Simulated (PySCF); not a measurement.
# 5-methyl-1,4-hexadiene (C₇H₁₂): runs on many settings, part 2 of 2

PySCF 2.14.0. Atoms count from 0. The steps go on from the part before.

### 4 Shielding tensors: OPBE/6-311G**

Job settings and geometry (Å):

```
{"job": {"kind": "nmr", "xc": "OPBE", "basis": "6-311G**", "pop": false}, "charge": 0, "multiplicity": 1}
C      3.374116     0.054677    -0.130749
C      2.116147    -0.190594    -0.443268
C      1.094798    -0.743143     0.505213
C     -0.005882     0.258887     0.706668
C     -1.250034     0.207566     0.247932
C     -1.826779    -0.907188    -0.573386
C     -2.229599     1.307518     0.543537
H      4.072984     0.459664    -0.843171
H      3.762827    -0.145784     0.854773
H      1.745278     0.024620    -1.437122
H      0.701534    -1.678640     0.103825
H      1.566912    -0.955466     1.467394
H      0.298544     1.126341     1.279350
H     -2.604043    -1.422114    -0.008249
H     -1.078913    -1.634655    -0.871342
H     -2.287503    -0.502007    -1.473599
H     -2.590784     1.751219    -0.384371
H     -1.776737     2.088924     1.148333
H     -3.092670     0.909426     1.077307
```

Level: GIAO OPBE/6-311G** NMR shielding, non-relativistic, gas phase.

What it wrote:

```text
coarse grid: 15048 points
cycle   1  E = -273.8011118978  dE =  4.575e-01  |g| = 6.042e-01  |ddm| = 3.332e+00
cycle   2  E = -273.7192287265  dE =  8.188e-02  |g| = 8.195e-01  |ddm| = 1.432e+00
cycle   3  E = -273.9083917079  dE = -1.892e-01  |g| = 6.613e-02  |ddm| = 8.978e-01
cycle   4  E = -273.9081146448  dE =  2.771e-04  |g| = 7.355e-02  |ddm| = 1.144e-01
cycle   5  E = -273.9095411741  dE = -1.427e-03  |g| = 1.457e-02  |ddm| = 5.879e-02
cycle   6  E = -273.9095900645  dE = -4.889e-05  |g| = 5.028e-03  |ddm| = 1.599e-02
cycle   7  E = -273.9095962086  dE = -6.144e-06  |g| = 1.309e-03  |ddm| = 5.248e-03
final grid: 142920 points
cycle   8  E = -273.8760147518  dE = -2.462e-04  |g| = 8.901e-03  |ddm| = 6.980e-02
cycle   9  E = -273.8759937758  dE =  2.098e-05  |g| = 1.266e-02  |ddm| = 2.066e-02
cycle  10  E = -273.8760356023  dE = -4.183e-05  |g| = 2.573e-03  |ddm| = 1.162e-02
cycle  11  E = -273.8760372936  dE = -1.691e-06  |g| = 6.321e-04  |ddm| = 2.348e-03
cycle  12  E = -273.8760373878  dE = -9.411e-08  |g| = 2.206e-04  |ddm| = 5.836e-04
cycle  13  E = -273.8760373978  dE = -1.009e-08  |g| = 1.023e-04  |ddm| = 2.160e-04
cycle  14  E = -273.8760374004  dE = -2.598e-09  |g| = 3.021e-05  |ddm| = 9.245e-05
cycle  15  E = -273.8760374007  dE = -2.505e-10  |g| = 5.426e-06  |ddm| = 3.186e-05
converged SCF energy = -273.8760374007

GIAO shielding tensors (ppm)
atom      isotropic    diamagn.    paramagn.     s11        s22        s33       span
  0 C       79.655     251.662    -172.007    -18.815     96.517    161.262    180.078
  1 C       55.047     254.249    -199.202    -55.411     64.159    156.392    211.803
  2 C      151.439     247.013     -95.574    131.627    151.966    170.723     39.096
  3 C       69.198     254.647    -185.449    -19.904     90.806    136.692    156.596
  4 C       60.345     257.938    -197.593    -37.256     57.249    161.043    198.298
  5 C      172.370     247.106     -74.736    155.441    171.690    189.978     34.537
  6 C      163.016     245.451     -82.435    144.408    152.531    192.110     47.702
  7 H       26.800      29.463      -2.663     23.964     25.991     30.446      6.481
  8 H       26.659      31.223      -4.564     23.287     26.344     30.344      7.057
  9 H       26.021      32.694      -6.673     23.110     25.214     29.738      6.628
 10 H       28.562      32.540      -3.978     24.811     29.195     31.681      6.870
 11 H       29.273      32.791      -3.518     26.037     28.476     33.305      7.268
 12 H       26.492      34.738      -8.246     23.550     25.588     30.337      6.787
 13 H       30.472      30.076       0.396     26.978     28.074     36.366      9.388
 14 H       29.625      32.110      -2.485     24.860     30.510     33.504      8.644
 15 H       30.526      30.690      -0.163     27.009     28.729     35.841      8.832
 16 H       30.185      29.572       0.612     26.916     28.408     35.230      8.314
 17 H       30.203      30.409      -0.206     26.513     29.420     34.675      8.162
 18 H       30.165      28.997       1.168     26.846     28.379     35.271      8.425
```

Run time: 36 s. Hardware: 1 thread of Intel Xeon Platinum 8488C, shared host; peak memory 0.73 GiB.

The references, computed at this level on geometries of the same kind, shield at (ppm): 1H TMS 31.98, 13C TMS 191.3. Their shielding less the atom's gives the shift. The references are single molecules in the gas phase. Atoms listed in one row are averaged.

```tsv
atoms	environment	σ (ppm)	δ (ppm)
C1	alkene CH	55.0	136.3
C4	fully substituted alkene carbon	60.3	131.0
C3	alkene CH	69.2	122.1
C0	terminal =CH2 carbon	79.7	111.7
C2	allylic sp3 CH2	151.4	39.9
C6	allylic methyl carbon	163.0	28.3
C5	allylic methyl carbon	172.4	19.0
H9	hydrogen on an alkene CH	26.02	5.96
H12	hydrogen on an alkene CH	26.49	5.49
H8	hydrogen on a terminal =CH2 carbon	26.66	5.32
H7	hydrogen on a terminal =CH2 carbon	26.80	5.18
H10, H11	hydrogen on an allylic sp3 CH2	28.92	3.06
H16, H17, H18	hydrogen on an allylic methyl carbon	30.18	1.79
H13, H14, H15	hydrogen on an allylic methyl carbon	30.21	1.77
```

### 5 Shielding tensors: PBE0/pcSseg-1

The job, as its differences from that of step 4:

```diff
@@ -1,2 +1,2 @@
-{"job": {"kind": "nmr", "xc": "OPBE", "basis": "6-311G**", "pop": false}, "charge": 0, "multiplicity": 1}
+{"job": {"kind": "nmr", "xc": "PBE0", "basis": "pcSseg-1", "pop": false}, "charge": 0, "multiplicity": 1}
 C      3.374116     0.054677    -0.130749
```

Method: GIAO PBE0/pcSseg-1 NMR shielding, non-relativistic, gas phase.

What it wrote:

```text
coarse grid: 15048 points
cycle   1  E = -273.4521049246  dE =  6.867e-01  |g| = 4.433e-01  |ddm| = 3.765e+00
cycle   2  E = -273.4549088708  dE = -2.804e-03  |g| = 4.428e-01  |ddm| = 8.384e-01
cycle   3  E = -273.5078813074  dE = -5.297e-02  |g| = 2.580e-02  |ddm| = 4.409e-01
cycle   4  E = -273.5079044915  dE = -2.318e-05  |g| = 2.372e-02  |ddm| = 4.815e-02
cycle   5  E = -273.5080381889  dE = -1.337e-04  |g| = 6.602e-03  |ddm| = 2.455e-02
cycle   6  E = -273.5080486605  dE = -1.047e-05  |g| = 1.438e-03  |ddm| = 6.315e-03
cycle   7  E = -273.5080491821  dE = -5.216e-07  |g| = 1.994e-04  |ddm| = 1.573e-03
final grid: 142920 points
cycle   8  E = -273.5518217902  dE = -4.362e-05  |g| = 8.558e-03  |ddm| = 3.406e-02
cycle   9  E = -273.5518201296  dE =  1.661e-06  |g| = 8.973e-03  |ddm| = 1.583e-02
cycle  10  E = -273.5518414640  dE = -2.133e-05  |g| = 8.398e-04  |ddm| = 8.469e-03
cycle  11  E = -273.5518416274  dE = -1.634e-07  |g| = 2.702e-04  |ddm| = 8.586e-04
cycle  12  E = -273.5518416451  dE = -1.772e-08  |g| = 6.085e-05  |ddm| = 2.293e-04
cycle  13  E = -273.5518416458  dE = -7.271e-10  |g| = 3.032e-05  |ddm| = 7.726e-05
converged SCF energy = -273.5518416458

GIAO shielding tensors (ppm)
atom      isotropic    diamagn.    paramagn.     s11        s22        s33       span
  0 C       66.672     252.722    -186.050    -43.385     86.750    156.653    200.038
  1 C       40.005     256.698    -216.693    -83.646     50.969    152.692    236.339
  2 C      147.087     248.175    -101.089    128.271    146.696    166.292     38.021
  3 C       56.313     257.992    -201.680    -44.832     81.709    132.061    176.893
  4 C       47.567     261.516    -213.949    -62.967     46.358    159.310    222.277
  5 C      167.584     248.173     -80.589    150.831    166.516    185.406     34.575
  6 C      157.777     246.894     -89.117    137.639    147.934    187.760     50.121
  7 H       26.535      28.853      -2.318     23.607     25.469     30.530      6.923
  8 H       26.380      30.739      -4.359     22.986     25.826     30.327      7.341
  9 H       25.855      32.878      -7.023     22.959     24.854     29.751      6.792
 10 H       28.488      32.721      -4.233     24.597     29.031     31.835      7.238
 11 H       29.170      32.510      -3.340     25.749     28.237     33.524      7.775
 12 H       26.329      35.434      -9.105     23.263     25.422     30.303      7.040
 13 H       30.183      29.409       0.773     26.541     27.599     36.408      9.867
 14 H       29.397      32.387      -2.990     24.467     30.112     33.612      9.146
 15 H       30.260      30.310      -0.050     26.619     28.266     35.896      9.277
 16 H       29.923      29.473       0.449     26.533     27.990     35.246      8.713
 17 H       29.935      30.735      -0.801     26.016     29.047     34.740      8.724
 18 H       29.901      28.598       1.304     26.439     27.954     35.311      8.872
```

Wall time 21 s (1 thread of Intel Xeon Platinum 8488C, shared host); peak memory 0.77 GiB.

In short: δ C1 146.9, C4 139.4, C3 130.6, C0 120.3, H9 5.86, H12 5.39 ppm.

### 6 NMR shieldings: BHandHLYP/def2-SVPD

The job, as its differences from that of step 5:

```diff
@@ -1,2 +1,2 @@
-{"job": {"kind": "nmr", "xc": "PBE0", "basis": "pcSseg-1", "pop": false}, "charge": 0, "multiplicity": 1}
+{"job": {"kind": "nmr", "xc": "BHandHLYP", "basis": "def2-SVPD", "pop": true}, "charge": 0, "multiplicity": 1}
 C      3.374116     0.054677    -0.130749
```

Level: GIAO BHandHLYP/def2-SVPD NMR shielding, non-relativistic, gas phase.

What it wrote:

```text
coarse grid: 15048 points
cycle   1  E = -273.4866699248  dE =  8.657e-01  |g| = 3.388e-01  |ddm| = 8.771e+00
cycle   2  E = -273.5137285569  dE = -2.706e-02  |g| = 1.944e-01  |ddm| = 1.841e+00
cycle   3  E = -273.5237667884  dE = -1.004e-02  |g| = 4.054e-02  |ddm| = 6.463e-01
cycle   4  E = -273.5242453201  dE = -4.785e-04  |g| = 1.043e-02  |ddm| = 1.708e-01
cycle   5  E = -273.5242700718  dE = -2.475e-05  |g| = 3.526e-03  |ddm| = 3.074e-02
cycle   6  E = -273.5242732491  dE = -3.177e-06  |g| = 8.316e-04  |ddm| = 9.577e-03
final grid: 142920 points
cycle   7  E = -273.5633011251  dE = -2.752e-05  |g| = 3.057e-03  |ddm| = 1.497e-01
cycle   8  E = -273.5633021230  dE = -9.980e-07  |g| = 2.454e-03  |ddm| = 2.031e-02
cycle   9  E = -273.5633037253  dE = -1.602e-06  |g| = 3.258e-04  |ddm| = 6.513e-03
cycle  10  E = -273.5633037449  dE = -1.960e-08  |g| = 1.717e-04  |ddm| = 1.036e-03
cycle  11  E = -273.5633037527  dE = -7.774e-09  |g| = 2.155e-05  |ddm| = 5.009e-04
cycle  12  E = -273.5633037528  dE = -1.144e-10  |g| = 7.529e-06  |ddm| = 7.422e-05
converged SCF energy = -273.5633037528

GIAO shielding tensors (ppm)
atom      isotropic    diamagn.    paramagn.     s11        s22        s33       span
  0 C       83.973     280.137    -196.165    -22.311    103.662    170.568    192.879
  1 C       54.046     236.694    -182.648    -66.985     65.231    163.892    230.877
  2 C      159.367     271.687    -112.319    144.412    158.702    174.987     30.576
  3 C       71.305     278.802    -207.497    -27.122     96.252    144.786    171.908
  4 C       61.761     297.450    -235.689    -46.308     59.889    171.703    218.011
  5 C      178.146     284.460    -106.313    165.157    175.223    194.059     28.903
  6 C      168.996     269.936    -100.940    148.704    162.131    196.152     47.448
  7 H       27.024      28.697      -1.673     24.223     25.875     30.974      6.751
  8 H       26.822      38.310     -11.488     23.488     26.213     30.765      7.277
  9 H       26.197      39.901     -13.704     23.084     25.310     30.198      7.114
 10 H       28.939      40.800     -11.861     24.967     29.387     32.464      7.497
 11 H       29.594      29.212       0.382     26.286     28.671     33.824      7.538
 12 H       26.760      44.696     -17.935     23.669     25.746     30.866      7.197
 13 H       30.533      27.299       3.234     27.009     28.001     36.589      9.580
 14 H       29.720      46.454     -16.733     24.834     30.607     33.720      8.886
 15 H       30.592      30.742      -0.151     26.973     28.662     36.140      9.166
 16 H       30.282      28.432       1.850     27.019     28.381     35.447      8.427
 17 H       30.244      32.817      -2.573     26.263     29.667     34.802      8.539
 18 H       30.270      24.369       5.902     26.883     28.397     35.531      8.648
```

Wall time 33 s (1 thread of Intel Xeon Platinum 8488C, shared host); peak memory 0.88 GiB.

This run: δ C1 140.0, C4 132.3, C3 122.8, C0 110.1, H9 5.89, H12 5.32 ppm.

### 7 Comparing the runs: NMR shifts

Shifts (ppm) of some atoms, chosen among heavy atoms and hydrogens apart, means over like atoms, with basis size and wall time:

```tsv
run	C1	C4	C3	C0	C2	H12	H10	functions	time
OPBE/6-311G**	136.3	131.0	122.1	111.7	39.9	5.49	3.06	198	36 s
PBE0/pcSseg-1	146.9	139.4	130.6	120.3	39.8	5.39	2.89	179	21 s
BHandHLYP/def2-SVPD	140.0	132.3	122.8	110.1	34.7	5.32	2.82	236	33 s
```

### 8 Summary of results

What follows sums up all 2 parts.

| quantity | value |
| --- | --- |
| 13C shifts against TMS (OPBE/6-311G**) | 136.3, 131.0, 122.1, 111.7, 39.9, 28.3, 19.0 ppm |
| 1H shifts against TMS (OPBE/6-311G**, means over atoms taken as alike) | 5.96, 5.49, 5.32, 5.18, 3.06, 1.79, 1.77 ppm |
| range of the shift of C1 | 136.3 to 146.9 ppm |
| property runs in this session | 5, of which 1 failed and 1 gave unsound results |

Single values in the summary come from the first run of each kind that ended normally (OPBE/6-311G**), which need not be the best level. At OPBE/6-311G**: The widest tensor belongs to C1: span 212 ppm, with a paramagnetic part of -199 ppm. Across the 3 runs the shift of C1 moves most, between 136.3 (OPBE/6-311G**) and 146.9 ppm (PBE0/pcSseg-1).
